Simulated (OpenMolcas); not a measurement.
# Pt³⁺ among point charges: CASSCF and CASPT2 levels and susceptibility

Aim: the splitting of the states of Pt³⁺ in the field of 3 point charges, its lowest levels with spin-orbit coupling and its magnetic susceptibility.

The numbers are computed with OpenMolcas 26.06 (state-averaged CASSCF and CASPT2, spin-orbit coupling by RASSI with atomic mean-field integrals), except any that are marked as measured or tabulated.

## 1. The system

| Property | Result |
| --- | --- |
| Species | Pt³⁺ (platinum, Z = 78, 75 electrons) |
| Basis | ANO-RCC-VDZP [7s6p4d2f], 59 functions |
| Scalar Hamiltonian | DKH2, point nucleus |
| Inactive shells | 1s 2s 2p 3s 3p 3d 4s 4p 4d 4f 5s 5p |
| Active space | 7 electrons in 5 orbitals (5d) |
| Some configurations of this space | 5d⁷ |
| Orbitals | optimised for each spin and parity, averaged over all roots |

The outer shells:

5d7
```
5d [↑↓][↑↓][↑ ][↑ ][↑ ]
```

The ion sits among 3 point charges of -1.62 e arranged as a planar triangle (D3h), 2.15 Å from the ion.

The work runs as a chain of OpenMolcas steps in one folder; each step below is one input file. Labels, J, g values, rates, χT and fits are worked out afterwards by a script from the matrices that RASSI stores.

## 2. Basis and integrals

Contents of a.inp:

```
&GATEWAY
Coord
1

Pt 0.0 0.0 0.0
Basis=ANO-RCC-VDZP
Group=NoSym
NoMove
AngMom=0.0 0.0 0.0
AMFI
XField
3 Angstrom 0
2.150000 0.000000 0.000000 -1.620000
-1.075000 1.861955 0.000000 -1.620000
-1.075000 -1.861955 0.000000 -1.620000
&SEWARD
```

Standard output:

```text
Basis set label: PT.ANO-RCC...7S6P4D2F.

      Electronic valence basis set:
      ------------------
      Associated Effective Charge  78.000000 au
      Associated Actual Charge     78.000000 au
      Nuclear Model: Point charge

      Shell  nPrim  nBasis  Cartesian Spherical Contaminant
         s      24       7        X
         p      21       6        X
         d      15       4                 X
         f      11       2                 X
                  Relativistic Douglas-Kroll-Hess integrals:
                    - DKH order of Hamiltonian: 2
                    - DKH order of Properties : 0
                  Atomic mean-field integrals
```

## 3. Reference wave functions, quartets, 10 roots

Contents of a.inp:

```
&RASSCF
FileOrb=start.orb
Symmetry=1
Spin=4
nActEl=7 0 0
Inactive=34
Ras2=5
CIRoot=10 10 1
SDav=10
CIMx=300
Iter=120 100
PrWF=0.3
OrbListing=Nothing
MaxOrb=0
>>> COPY $Project.JobIph JOB001
```

start.orb holds the contracted functions of the basis, ordered by shell, or the orbitals of the step before.

Standard output:

```text
Wave function specifications:
      -----------------------------

      Number of closed shell electrons          68
      Number of electrons in active shells       7
      Max number of holes in RAS1 space          0
      Max nr of electrons in RAS3 space          0
      Number of inactive orbitals               34
      Number of active orbitals                  5
      Number of secondary orbitals              20
      Spin quantum number                      1.5
      State symmetry                             1
Orbital specifications:
      -----------------------

      Symmetry species                           1
                                                 a
      Frozen orbitals                            0
      Inactive orbitals                         34
      Active orbitals                            5
      RAS1 orbitals                              0
      RAS2 orbitals                              5
      RAS3 orbitals                              0
      Secondary orbitals                        20
      Deleted orbitals                           0
      Number of basis functions                 59
      Number of CSFs                            10
      Number of root(s) required                10
      Iter CI   SX   CI       RASSCF       Energy    max ROT     max BLB   max BLB  Level Ln srch  Step   QN
          iter iter root      energy       change     param      element    value   shift minimum  type update
 Nr of preliminary CI iterations:   1
      Total energies have been shifted. Add               -18000.00 au
        1   1    7    0  -397.26801594    0.00E+00   1.51E-01*  39  52 1  3.97E-01*  0.00   0.00    SX    NO
        2   1    8    0  -397.48759673   -2.20E-01* -6.18E-02   34  47 1  1.67E-01*  0.02   0.00    SX    NO
        3   1    7    0  -397.51018947   -2.26E-02*  2.53E-02   27  56 1  6.99E-02*  0.00   0.00    SX    NO
        4   1    7    0  -397.51599575   -5.81E-03*  1.57E-02   34  47 1  4.23E-02*  0.00   0.00    SX    NO
        5   1    7    0  -397.51778568   -1.79E-03*  5.44E-03   32  45 1 -2.45E-02*  0.00   0.63    QN   YES
        6   1    6    0  -397.51873831   -9.53E-04* -1.83E-03   37  40 1 -1.29E-03*  0.00   1.04    QN   YES
        7   1    5    0  -397.51874504   -6.74E-06*  1.08E-03   37  40 1 -5.19E-04*  0.00   1.37    QN   YES
        8   1    5    0  -397.51874591   -8.73E-07*  7.64E-05   24  53 1 -5.69E-05   0.00   1.06    QN   YES
        9   1    4    0  -397.51874592   -8.71E-09   3.13E-06   29  58 1 -6.18E-06   0.00   1.08    QN   YES
      Convergence after  9 iterations
       10   1    4    0  -397.51874592   -8.00E-11   3.13E-06   35  43 1  8.75E-07   0.00   1.08    QN   YES
      Natural orbitals and occupation numbers for root  1
      sym 1:   1.039702   1.960298   1.000000   1.960298   1.039702
      Natural orbitals and occupation numbers for root  2
      sym 1:   1.114538   1.885462   1.114538   1.885462   1.000000
      Natural orbitals and occupation numbers for root  3
      sym 1:   1.114538   1.114538   1.885462   1.885462   1.000000
::    RASSCF root number  1 Total energy: -18397.55657835
::    RASSCF root number  2 Total energy: -18397.55445890
::    RASSCF root number  3 Total energy: -18397.55445890
::    RASSCF root number  4 Total energy: -18397.53524229
::    RASSCF root number  5 Total energy: -18397.53524228
::    RASSCF root number  6 Total energy: -18397.52502365
::    RASSCF root number  7 Total energy: -18397.52492390
::    RASSCF root number  8 Total energy: -18397.48469500
::    RASSCF root number  9 Total energy: -18397.48469500
::    RASSCF root number 10 Total energy: -18397.43214097
```

## 4. CASSCF: doublets, 40 roots

Contents of a.inp:

```
&RASSCF
FileOrb=start.orb
Symmetry=1
Spin=2
nActEl=7 0 0
Inactive=34
Ras2=5
CIRoot=40 40 1
SDav=40
CIMx=300
Iter=120 100
PrWF=0.3
OrbListing=Nothing
MaxOrb=0
>>> COPY $Project.JobIph JOB002
```

Standard output:

```text
Wave function specifications:
      -----------------------------

      Number of closed shell electrons          68
      Number of electrons in active shells       7
      Max number of holes in RAS1 space          0
      Max nr of electrons in RAS3 space          0
      Number of inactive orbitals               34
      Number of active orbitals                  5
      Number of secondary orbitals              20
      Spin quantum number                      0.5
      State symmetry                             1
Orbital specifications:
      -----------------------

      Symmetry species                           1
                                                 a
      Frozen orbitals                            0
      Inactive orbitals                         34
      Active orbitals                            5
      RAS1 orbitals                              0
      RAS2 orbitals                              5
      RAS3 orbitals                              0
      Secondary orbitals                        20
      Deleted orbitals                           0
      Number of basis functions                 59
      Number of CSFs                            40
      Number of root(s) required                40
      Iter CI   SX   CI       RASSCF       Energy    max ROT     max BLB   max BLB  Level Ln srch  Step   QN
          iter iter root      energy       change     param      element    value   shift minimum  type update
 Nr of preliminary CI iterations:   1
      Total energies have been shifted. Add               -18000.00 au
        1   1    7    0  -397.42581051    0.00E+00  -4.41E-03   39  52 1 -9.27E-03*  0.00   0.00    SX    NO
        2   1    6    0  -397.42597025   -1.60E-04*  1.22E-03   32  47 1 -5.01E-03*  0.00   0.00    SX    NO
        3   1    6    0  -397.42598866   -1.84E-05*  8.19E-04   32  47 1  2.32E-03*  0.00   0.00    SX    NO
        4   1    6    0  -397.42599481   -6.15E-06*  4.71E-04   33  46 1 -1.49E-03*  0.00   0.00    SX    NO
        5   1    6    0  -397.42599701   -2.20E-06*  1.78E-04   32  47 1  8.78E-04*  0.00   0.63    QN   YES
        6   1    4    0  -397.42599824   -1.23E-06* -7.91E-06   37  40 1 -5.83E-06   0.00   1.00    QN   YES
        7   1    3    0  -397.42599824   -1.71E-10  -5.01E-06   37  40 1 -2.27E-06   0.00   2.50    QN   YES
      Convergence after  7 iterations
        8   1    3    0  -397.42599824   -4.73E-11  -5.01E-06   32  44 1 -1.17E-07   0.00   2.50    QN   YES
      Natural orbitals and occupation numbers for root  1
      sym 1:   1.873555   1.875409   1.062563   1.125741   1.062732
      Natural orbitals and occupation numbers for root  2
      sym 1:   1.875409   1.873555   1.062542   1.125741   1.062753
      Natural orbitals and occupation numbers for root  3
      sym 1:   0.993951   1.006066   1.500002   1.999992   1.499988
::    RASSCF root number  1 Total energy: -18397.49369884
::    RASSCF root number  2 Total energy: -18397.49369884
::    RASSCF root number  3 Total energy: -18397.48796967
::    RASSCF root number  4 Total energy: -18397.48796967
::    RASSCF root number  5 Total energy: -18397.48595570
::    RASSCF root number  6 Total energy: -18397.48572555
::    RASSCF root number  7 Total energy: -18397.48185125
::    RASSCF root number  8 Total energy: -18397.48185124
::    RASSCF root number  9 Total energy: -18397.47830991
::    RASSCF root number 10 Total energy: -18397.47552662
::    RASSCF root number 11 Total energy: -18397.47552662
::    RASSCF root number 12 Total energy: -18397.47492558
::    RASSCF root number 13 Total energy: -18397.46856061
::    RASSCF root number 14 Total energy: -18397.46856061
::    RASSCF root number 15 Total energy: -18397.45738128
::    RASSCF root number 16 Total energy: -18397.45738128
::    RASSCF root number 17 Total energy: -18397.45093051
::    RASSCF root number 18 Total energy: -18397.45041520
::    RASSCF root number 19 Total energy: -18397.45041520
::    RASSCF root number 20 Total energy: -18397.44568507
::    RASSCF root number 21 Total energy: -18397.44547611
::    RASSCF root number 22 Total energy: -18397.43906328
::    RASSCF root number 23 Total energy: -18397.43762445
::    RASSCF root number 24 Total energy: -18397.43762445
::    RASSCF root number 25 Total energy: -18397.43451491
::    RASSCF root number 26 Total energy: -18397.43451491
::    RASSCF root number 27 Total energy: -18397.43221523
::    RASSCF root number 28 Total energy: -18397.43221523
::    RASSCF root number 29 Total energy: -18397.39970197
::    RASSCF root number 30 Total energy: -18397.39931891
```

## 5. RASSI: spin-orbit coupling between the states

Contents of a.inp:

```
&RASSI
NrOfJobIphs=2 10 40
1 2 3 4 5 6 7 8 9 10
1 2 3 4 5 6 7 8 9 10 11 12 13 14 15 16 17 18 19 20 21 22 23 24 25 26 27
28 29 30 31 32 33 34 35 36 37 38 39 40
IphNames
JOB001
JOB002
EJob
SpinOrbit
DIPRint=1.0
SOCoupling=1000.0
Subsets=2
Property=9
'ANGMOM' 1 'ANGMOM' 2 'ANGMOM' 3 'MLTPL  1' 1 'MLTPL  1' 2 'MLTPL  1' 3
'AMFI' 1 'AMFI' 2 'AMFI' 3
SOProperty=3
'ANGMOM' 1 'ANGMOM' 2 'ANGMOM' 3
```

Standard output:

```text
SPIN-FREE ENERGIES:
  (Shifted by EMIN (a.u.) =     -18397.5565783468)

 SF State       Relative EMIN(au)   Rel lowest level(eV)    D:o, cm**(-1)      L_eff

     1             0.0000000000        0.0000000000              0.0000         2.9
     2             0.0021194442        0.0576730135            465.1642         2.8
     3             0.0021194448        0.0576730315            465.1644         2.8
     4             0.0213360608        0.5805837902           4682.7241         3.0
     5             0.0213360663        0.5805839403           4682.7253         3.0
     6             0.0315547016        0.8586471729           6925.4565         3.0
     7             0.0316544462        0.8613613621           6947.3479         3.0
    11             0.0628795098        1.7110386283          13800.4572         4.2
    12             0.0628795098        1.7110386283          13800.4572         4.2
    13             0.0686086725        1.8669370868          15057.8631         5.0
    14             0.0686086725        1.8669370868          15057.8631         5.0
    15             0.0706226423        1.9217399985          15499.8784         4.1
    16             0.0708527984        1.9280028639          15550.3918         4.1
     8             0.0718833454        1.9560454763          15776.5707         1.4
     9             0.0718833476        1.9560455349          15776.5712         1.4
    17             0.0747270985        2.0334279399          16400.7024         3.9
    18             0.0747271028        2.0334280582          16400.7033         3.9
    19             0.0782684385        2.1297927097          17177.9367         1.6
    20             0.0810517249        2.2055297914          17788.7974         2.8
    21             0.0810517249        2.2055297914          17788.7974         2.8
    22             0.0816527666        2.2218849689          17920.7108         3.3
    23             0.0880177380        2.3950846640          19317.6606         3.5
    24             0.0880177384        2.3950846773          19317.6607         3.5
    25             0.0991970620        2.6992895699          21771.2386         4.7
    26             0.0991970620        2.6992895699          21771.2386         4.7
    27             0.1056478376        2.8748241136          23187.0202         2.9
    28             0.1061631425        2.8888462761          23300.1166         3.4
    29             0.1061631433        2.8888462968          23300.1167         3.4
    30             0.1108932750        3.0175597378          24338.2606         4.7
    31             0.1111022375        3.0232458965          24384.1226         4.7
    32             0.1175150709        3.1977479831          25791.5769         4.5
    33             0.1189538981        3.2369004675          26107.3629         4.4
    34             0.1189539003        3.2369005255          26107.3634         4.4
    35             0.1220634374        3.3215153405          26789.8279         1.6
    36             0.1220634391        3.3215153886          26789.8283         1.6
    37             0.1243631142        3.3840927355          27294.5486         4.0
    38             0.1243631161        3.3840927873          27294.5491         4.0
    10             0.1244373783        3.3861135652          27310.8477         1.2
    39             0.1568763778        4.2688237103          34430.3852         3.2
    40             0.1572594351        4.2792472294          34514.4565         3.2
Eigenvalues of complex Hamiltonian:
   -----------------------------------
  (Shifted by EMIN (a.u.) =     -18397.5565783468)

 SO State       Relative EMIN(au)   Rel lowest level(eV)    D:o, cm**(-1)     J-value

     1            -0.0453530794        0.0000000000              0.0000         4.3
     2            -0.0453530794        0.0000000000              0.0000         4.3
     3            -0.0430988834        0.0613397996            494.7388         4.1
     4            -0.0430988834        0.0613397996            494.7388         4.1
     5            -0.0372555371        0.2203453527           1777.2051         3.7
     6            -0.0372555371        0.2203453527           1777.2051         3.7
     7            -0.0287437881        0.4519618415           3645.3181         3.0
     8            -0.0287437881        0.4519618415           3645.3181         3.0
     9            -0.0245836551        0.5651648276           4558.3617         1.7
    10            -0.0245836551        0.5651648276           4558.3617         1.7
    11            -0.0057516271        1.0776104154           8691.5142         2.1
    12            -0.0057516271        1.0776104154           8691.5142         2.1
    13            -0.0038844954        1.1284176561           9101.3022         2.8
    14            -0.0038844954        1.1284176561           9101.3022         2.8
    15             0.0087815368        1.4730779513          11881.1749         2.5
    16             0.0087815368        1.4730779513          11881.1749         2.5
    17             0.0089007711        1.4763224836          11907.3439         2.3
    18             0.0089007711        1.4763224836          11907.3439         2.3
    19             0.0115832914        1.5493175789          12496.0890         2.9
    20             0.0115832914        1.5493175789          12496.0890         2.9
    21             0.0211107737        1.8085735786          14587.1297         1.5
    22             0.0211107737        1.8085735786          14587.1297         1.5
    23             0.0271960275        1.9741617719          15922.6885         2.1
    24             0.0271960275        1.9741617719          15922.6885         2.1
    25             0.0344982696        2.1728659019          17525.3454         1.3
    26             0.0344982696        2.1728659019          17525.3454         1.3
    27             0.0373761866        2.2511780131          18156.9752         2.0
    28             0.0373761866        2.2511780131          18156.9752         2.0
    29             0.0434318104        2.4159599295          19486.0310         1.6
    30             0.0434318104        2.4159599295          19486.0310         1.6
    31             0.0448185574        2.4536952390          19790.3868         2.0
    32             0.0448185574        2.4536952390          19790.3868         2.0
    33             0.0498609436        2.5909055562          20897.0626         3.1
    34             0.0498609436        2.5909055562          20897.0626         3.1
    35             0.0511967440        2.6272545365          21190.2369         1.6
    36             0.0511967440        2.6272545365          21190.2369         1.6
    37             0.0536155202        2.6930727903          21721.0969         3.7
    38             0.0536155202        2.6930727903          21721.0969         3.7
    39             0.0543654692        2.7134799437          21885.6917         3.6
    40             0.0543654692        2.7134799437          21885.6917         3.6
    41             0.0569216308        2.7830366443          22446.7043         1.9
Weights of the five most important spin-orbit-free states for each spin-orbit state.

 SO State  Total energy (au)           Spin-free states, spin, and weights
 -------------------------------------------------------------------------------------------------------
    1        -0.045353       1 1.5  0.4810    2 1.5  0.1873    3 1.5  0.1873   22 0.5  0.0591   21 0.5  0.0148
    2        -0.045353       1 1.5  0.4810    2 1.5  0.1873    3 1.5  0.1873   22 0.5  0.0591   21 0.5  0.0148
    3        -0.043099       3 1.5  0.2735    2 1.5  0.2735    1 1.5  0.2223    4 1.5  0.0446    5 1.5  0.0446
    4        -0.043099       3 1.5  0.2735    2 1.5  0.2735    1 1.5  0.2223    4 1.5  0.0446    5 1.5  0.0446
    5        -0.037256       2 1.5  0.2614    3 1.5  0.2614    4 1.5  0.1555    5 1.5  0.1555   17 0.5  0.0349
    6        -0.037256       2 1.5  0.2614    3 1.5  0.2614    4 1.5  0.1555    5 1.5  0.1555   17 0.5  0.0349
    7        -0.028744       4 1.5  0.3047    5 1.5  0.3047    6 1.5  0.1004    7 1.5  0.1004   15 0.5  0.0592
    8        -0.028744       4 1.5  0.3047    5 1.5  0.3047    6 1.5  0.1004    7 1.5  0.1004   15 0.5  0.0592
    9        -0.024584       6 1.5  0.3778    7 1.5  0.3766   12 0.5  0.0885   11 0.5  0.0885   26 0.5  0.0209
   10        -0.024584       6 1.5  0.3778    7 1.5  0.3766   12 0.5  0.0885   11 0.5  0.0885   26 0.5  0.0209
   11        -0.005752       1 1.5  0.4963   20 0.5  0.0798   21 0.5  0.0798    3 1.5  0.0668    2 1.5  0.0668
   12        -0.005752       1 1.5  0.4963   20 0.5  0.0798   21 0.5  0.0798    3 1.5  0.0668    2 1.5  0.0668
```

These steps: 14 s of run time, 1 thread, shared host.

Spin-free states, with their symmetry labels:

```tsv
state	degeneracy	E (cm-1)	free-ion L (%)
4A2	1	0	F (93)
4E	2	465	F (86)
4E	2	4683	F (100)
4A1	1	6925	F (100)
4A2	1	6947	F (100)
2E	2	13800	G (75)
2E	2	15058	H (100)
2A2	1	15500	G (75)
2A1	1	15550	G (74)
4E	2	15777	P (86)
2E	2	16401	G (65)
2A2	1	17178	P (85)
2E	2	17789	G (39)
2A1	1	17921	G (58)
2E	2	19318	G (45)
2E	2	21771	H (75)
2A1	1	23187	D (61)
2E	2	23300	D (37)
2A1	1	24338	H (71)
2A2	1	24384	H (71)
2A2	1	25792	H (77)
2E	2	26107	H (67)
2E	2	26790	P (51)
2E	2	27295	H (58)
```

With spin-orbit coupling:

```
E (cm-1)  Degeneracy  Label  2S+1                g
     0.0           2   E1/2     4   1.39 6.36 6.36
   494.7           2   E3/2     4   0.00 0.00 4.16
    1777           2   E1/2     4   0.02 0.02 6.92
    3645           2   E1/2     4   0.02 0.02 9.12
    4558           2   E3/2     4  0.00 0.00 11.44
    8692           2   E3/2     4   0.00 0.00 4.93
    9101           2   E1/2     4   2.40 3.74 3.74
   11881           2   E1/2     4   0.00 0.00 6.35
   11907           2   E1/2     4   0.45 0.45 1.16
   12496           2   E3/2     4   0.00 0.00 2.77
   14587           2   E1/2     4   0.01 0.01 8.37
   15923           2   E1/2     4   0.59 0.74 0.74
   17525           2   E1/2     4   0.01 0.01 5.33
   18157           2   E1/2     4   1.37 1.83 1.83
   19486           2   E3/2     4   0.00 0.00 1.39
   19790           2   E3/2     2   0.00 0.00 9.53
   20897           2   E1/2     2   0.23 0.23 7.04
   21190           2   E1/2     4   0.02 0.02 7.00
   21721           2   E1/2     2   0.21 0.21 4.75
   21886           2   E3/2     2   0.00 0.00 2.71
   22447           2   E1/2     2  0.00 0.00 11.96
   23092           2   E1/2     4   1.94 2.25 2.25
   23236           2   E3/2     4   0.00 0.00 3.33
   23534           2   E1/2     2   0.84 4.73 4.73
```

The table of states holds 24 of 33 computed; the rest, higher up, is left out. Labels of spin-orbit levels are those of the rotation subgroup (D3 for D3h). Principal g values are given for doublets only; a zero marks a field direction without first-order Zeeman splitting.

Powder χT (cm³ K/mol): 2.60 at 2 K, 2.62 at 5 K, 2.65 at 10 K, 2.72 at 20 K, 2.92 at 50 K, 3.26 at 100 K, 3.56 at 150 K, 3.81 at 200 K, 4.00 at 250 K, 4.14 at 300 K.

(Part 1 of 2 ends here.)

Of two timed runs behind this, the shorter took 13 s of wall time and the longer 14 s, on one thread (processor not recorded).
